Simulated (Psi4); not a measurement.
# GeH2 (SMILES [GeH2]): BP86/def2-SVP (Cholesky decomposition, cholesky tolerance 1e-05, sweep point 7)

Aim: the vertical ionisation energy of GeH2 at BP86/def2-SVP (Cholesky decomposition, cholesky tolerance 1e-05, sweep point 7), from 2 runs. The job is set up through a Python script.

Program for the calculation: Psi4 1.11.

2 further runs of the same task are left out: 2 for a known fault of the program. Runs told in other sessions of the task aren't counted.

### Step 1. Starting point

GeH2 has 3 atoms, charge 0, and is taken as a singlet. As SMILES, `[GeH2]`. Geometry: relaxed at PBE0-D4/def2-TZVP.

Bond lengths: Ge1–H2 1.595 Å, Ge1–H3 1.594 Å. Angles: H2–Ge1–H3 90.6°.

### Step 2. The energy at BP86/def2-SVP (Cholesky decomposition, cholesky tolerance 1e-05, sweep point 7)

Contents of geh2.py:

```python
import psi4

psi4.set_memory(1600000000)
psi4.set_num_threads(1)
psi4.core.set_output_file('run.log', False)

geom = psi4.geometry("""
0 1
Ge    -1.07733286     0.76552805    -0.49832078
H      1.47965556     1.40520035     0.96187060
H     -0.40232269    -2.17072840    -0.46354982
units bohr
symmetry c1
""")

psi4.set_options(dict(basis='def2-SVP', puream=True, scf_type='cd', dft_radial_points=99, dft_spherical_points=590, cholesky_tolerance=1e-05))

E = psi4.energy('bp86')
print(f'bp86 energy: {E:.10f} Eh')
```

Run with:

```sh
$ python geh2.py
```

run.log:

```text
[...]
  Running in c1 symmetry.
[...]
  Nuclear repulsion =   21.473702033599352
[...]
  Multiplicity = 1
[...]
  Nalpha       = 17
  Nbeta        = 17
[...]
    Number of basis functions: 42
[...]
   @RKS iter   1: -2076.80312699985734   -1.93344e+00   5.68347e-02 DIIS/ADIIS
[...]
   @RKS iter   8: -2078.14922699123508   -1.90621e-08   6.53989e-07 DIIS
[...]
    Orbital Energies [Eh]
    ---------------------
    Doubly Occupied:
       1A   -397.152513     2A    -49.182479     3A    -43.811408
       4A    -43.807424     5A    -43.806552     6A     -5.981517
       7A     -4.209184     8A     -4.195759     9A     -4.192740
      10A     -1.112064    11A     -1.108752    12A     -1.106367
      13A     -1.098250    14A     -1.096045    15A     -0.475363
      16A     -0.280588    17A     -0.218994
[...]
  @RKS Final Energy: -2078.14922699123508
   => Energetics <=
    Nuclear Repulsion Energy =             21.4737020335993520
    One-Electron Energy =               -2937.5075410380413814
    Two-Electron Energy =                 917.8473797783015016
    DFT Exchange-Correlation Energy =     -79.9627677650946111
    Empirical Dispersion Energy =           0.0000000000000000
    VV10 Nonlocal Energy =                  0.0000000000000000
    Total Energy =                      -2078.1492269912350821
[...]
 Multipole Moments:
 ------------------------------------------------------------------------------------
     Multipole            Electronic (a.u.)      Nuclear  (a.u.)        Total (a.u.)
 ------------------------------------------------------------------------------------
 L = 1.  Multiply by 2.5417464519 to convert [e a0] to [Debye]
 Dipole X            :         -1.9640887            1.9501117           -0.0139769
 Dipole Y            :          1.2754368           -1.2664574            0.0089794
 Dipole Z            :          0.0000002           -0.0000000            0.0000002
 Magnitude           :                                                    0.0166128
[...]
```

Standard output:

```text
bp86 energy: -2078.1492269912 Eh
```

Run time: 5.1 s. Hardware: 1 thread of Intel Xeon Platinum 8259CL at 2.50GHz (Skylake/Cascade Lake), shared host; peak memory 0.4 GiB.

### Step 3. The doublet cation, same level

Contents of run.py:

```python
import psi4

psi4.set_memory('1600 MB')
psi4.set_num_threads(1)
psi4.core.set_output_file('geh2.out', False)

mol = psi4.geometry("""
1 2
Ge    -1.07733286     0.76552805    -0.49832078
H      1.47965556     1.40520035     0.96187060
H     -0.40232269    -2.17072840    -0.46354982
units au
symmetry c1
""")

psi4.set_options({
    'basis': 'def2-SVP',
    'reference': 'uks',
    'puream': True,
    'scf_type': 'cd',
    'dft_radial_points': 99,
    'dft_spherical_points': 590,
    'cholesky_tolerance': 1e-05,
    'maxiter': 100,
})

E = psi4.energy('BP86')
print('E =', round(E, 9))
```

Run with:

```sh
$ python run.py
```

geh2.out:

```text
[...]
  Running in c1 symmetry.
[...]
  Nuclear repulsion =   21.473702033599352
[...]
  Multiplicity = 2
[...]
  Nalpha       = 17
  Nbeta        = 16
[...]
    Number of basis functions: 42
[...]
   @UKS iter   1: -2076.63463755918292   -1.76495e+00   5.53641e-02 DIIS/ADIIS
[...]
   @UKS iter   8: -2077.79820300587971   -3.92670e-08   5.72965e-07 DIIS
[...]
   @S^2 Observed:                7.519067703E-01
[...]
    Orbital Energies [Eh]
    ---------------------
    Alpha Occupied:
       1A   -397.485260     2A    -49.512886     3A    -44.141961
       4A    -44.138786     5A    -44.136989     6A     -6.313079
       7A     -4.540117     8A     -4.528938     9A     -4.523718
      10A     -1.443133    11A     -1.440899    12A     -1.436391
      13A     -1.430753    14A     -1.428158    15A     -0.779609
      16A     -0.568703    17A     -0.533312
    Alpha Virtual:
      18A     -0.423932    19A     -0.260908    20A     -0.212198
      21A     -0.082734    22A      0.029034    23A      0.033308
      24A      0.038462    25A      0.042683    26A      0.057268
[...]
  @UKS Final Energy: -2077.79820300587971
   => Energetics <=
    Nuclear Repulsion Energy =             21.4737020335993520
    One-Electron Energy =               -2926.5034685116615947
    Two-Electron Energy =                 906.9214107742975557
    DFT Exchange-Correlation Energy =     -79.6898473021149556
    Empirical Dispersion Energy =           0.0000000000000000
    VV10 Nonlocal Energy =                  0.0000000000000000
    Total Energy =                      -2077.7982030058797136
  UHF NO Occupations:
  HONO-2 :   15  A 1.9996578
  HONO-1 :   16  A 1.9994388
[...]
 Multipole Moments:
 ------------------------------------------------------------------------------------
     Multipole            Electronic (a.u.)      Nuclear  (a.u.)        Total (a.u.)
 ------------------------------------------------------------------------------------
 L = 1.  Multiply by 2.5417464519 to convert [e a0] to [Debye]
 Dipole X            :         -1.8612997            1.9501117            0.0888120
 Dipole Y            :          1.2087128           -1.2664574           -0.0577446
 Dipole Z            :         -0.0000000           -0.0000000           -0.0000000
 Magnitude           :                                                    0.1059340
[...]
```

The script printed:

```text
E = -2077.798203006
```

Run time: 5.7 s. Hardware: 1 thread of Intel Xeon Platinum 8259CL at 2.50GHz (Skylake/Cascade Lake), shared host; peak memory 0.4 GiB.

### Step 4. Outcome

At BP86/def2-SVP (Cholesky decomposition, cholesky tolerance 1e-05, sweep point 7):

| quantity | value |
| --- | --- |
| singlet GeH2: total energy | -2078.14923 Eh |
| singlet GeH2: dipole moment | 0.04 D |
| singlet GeH2: HOMO energy | -5.96 eV |
| singlet GeH2: LUMO energy | -4.02 eV |
| singlet GeH2: HOMO–LUMO gap | 1.94 eV |
| doublet cation: total energy | -2077.79820 Eh |
| doublet cation: HOMO energy (highest over α and β) | -14.51 eV |
| doublet cation: LUMO energy (lowest over α and β) | -13.12 eV |
| doublet cation: ⟨S²⟩ | 0.752 |
| vertical ionisation energy (to the doublet cation) | 9.552 eV |

**Reading.** The vertical ionisation energy comes to 9.55 eV (220 kcal/mol). −ε(HOMO) before ionisation, 5.96 eV, is 3.59 eV below this ionisation energy.
